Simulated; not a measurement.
**HgPbO3: from a guess to a relaxed structure**

The task: take a trial cell of HgPbO3 to zero force and stress.

Program: an electronic-structure code. Level of theory: DFT PBE, scalar-relativistic, plane waves, PAW. These are calculated values, not measurements.

## Step 1: Starting point

The structure is tetragonal, space group I4/mcm (No. 140). The conventional cell has a = 5.873 Å, b = 5.873 Å, c = 8.306 Å, α = 90.00°, β = 90.00°, γ = 90.00°. Hg (site symmetry 4/m) has 6 O at 2.08 to 2.09 Å in its first shell of neighbours. Pb (site symmetry -42m) is surrounded by 12 O at 2.75 to 3.14 Å. O (site symmetry m2m) has 2 Hg at 2.09 Å and 4 Pb at 2.75 to 3.14 Å in its first shell of neighbours. O (site symmetry 422) is surrounded by 2 Hg at 2.08 Å and 4 Pb at 2.94 Å.

Structure file:

```cif
data_structure
_symmetry_space_group_name_H-M 'I4/mcm'
_symmetry_Int_Tables_number 140
_cell_length_a 5.8734
_cell_length_b 5.8734
_cell_length_c 8.3063
_cell_angle_alpha 90.000
_cell_angle_beta 90.000
_cell_angle_gamma 90.000
_cell_volume 286.54
loop_
_atom_site_label
_atom_site_type_symbol
_atom_site_symmetry_multiplicity
_atom_site_Wyckoff_symbol
_atom_site_fract_x
_atom_site_fract_y
_atom_site_fract_z
_atom_site_occupancy
Hg1 Hg 4 c 0.50000 0.50000 0.00000 1
Pb1 Pb 4 b 0.00000 0.50000 0.25000 1
O1 O 8 h 0.78285 0.28285 0.00000 1
O2 O 4 a 0.50000 0.50000 0.25000 1
```

Recipe of the guess: perovskite family, tilts a0a0c- (I4/mcm, No. 140). Its size is a rough estimate.

## Step 2: Probe: one point on a coarse mesh

input.yaml

```yaml
crystal:
  lattice:
    - [-2.93672008, 2.93672008, 4.15314937]
    - [2.93672008, -2.93672008, 4.15314937]
    - [2.93672008, 2.93672008, -4.15314937]
  atoms:
    - { symbol: Hg, position: [0.5, 0.5, 0.0] }
    - { symbol: Hg, position: [0.0, 0.0, 0.0] }
    - { symbol: Pb, position: [0.75, 0.25, 0.5] }
    - { symbol: Pb, position: [0.25, 0.75, 0.5] }
    - { symbol: O, position: [0.28285471, 0.78285471, 0.06570941] }
    - { symbol: O, position: [0.78285471, 0.71714529, 0.5] }
    - { symbol: O, position: [0.75, 0.75, 0.0] }
    - { symbol: O, position: [0.71714529, 0.21714529, 0.93429059] }
    - { symbol: O, position: [0.21714529, 0.28285471, 0.5] }
    - { symbol: O, position: [0.25, 0.25, 0.0] }
basis:
  ecutwfc: 420
kpoints:
  mp_grid: { grid: [4, 4, 4] }
hamiltonian:
  xc: pbe
scf:
  occupations: { method: gaussian, width: 0.1 }
  lower_state_search: "off"
output:
  forces: true
  stress: true
  eigenvalues: true
```

Run with:

```sh
> dft run input.yaml --threads 1 --pin off --max-ram 2560MiB --backend cpu --events-out ev --progress --plain --runs-dir out
```

Further runs follow: coarse relaxation; final relaxation.

What does the calculation give? Wanted: conventional cell; volume; energy over the elements; gap on the mesh.

The runs gave:

| quantity | value |
| --- | --- |
| symmetry at the end (tolerance 0.05 Å) | space group I4/mcm (No. 140) |
| conventional cell | a = 5.785 Å, b = 5.785 Å, c = 8.888 Å, α = 90.00°, β = 90.00°, γ = 90.00° |
| volume | 14.87 Å³/atom |
| energy over the elements (uncorrected; H, N, O, F and Cl as molecules) | -0.22 eV/atom |
| gap on the mesh | none (metal) |

**Reading.** The space group I4/mcm (No. 140) is kept, and the volume per atom grows by 3.8 % from the first guess. A negative formation energy is needed for stability but isn't enough; other structures and compounds were not set against it here. No finished test with a distortion of lower symmetry is shown, so the end may be a saddle point. The runs treat Hg, Pb without spin-orbit coupling.

Wall-clock times with 10 atoms in the input, where recorded: PBE single point, 6 s; PBE cell relaxation (2 runs), 79 s to 4.3 min each. They ran on one thread of Intel Xeon at 2.7 GHz. Each time covers all that its run computed. The hosts were shared with other jobs. The program was a development build.
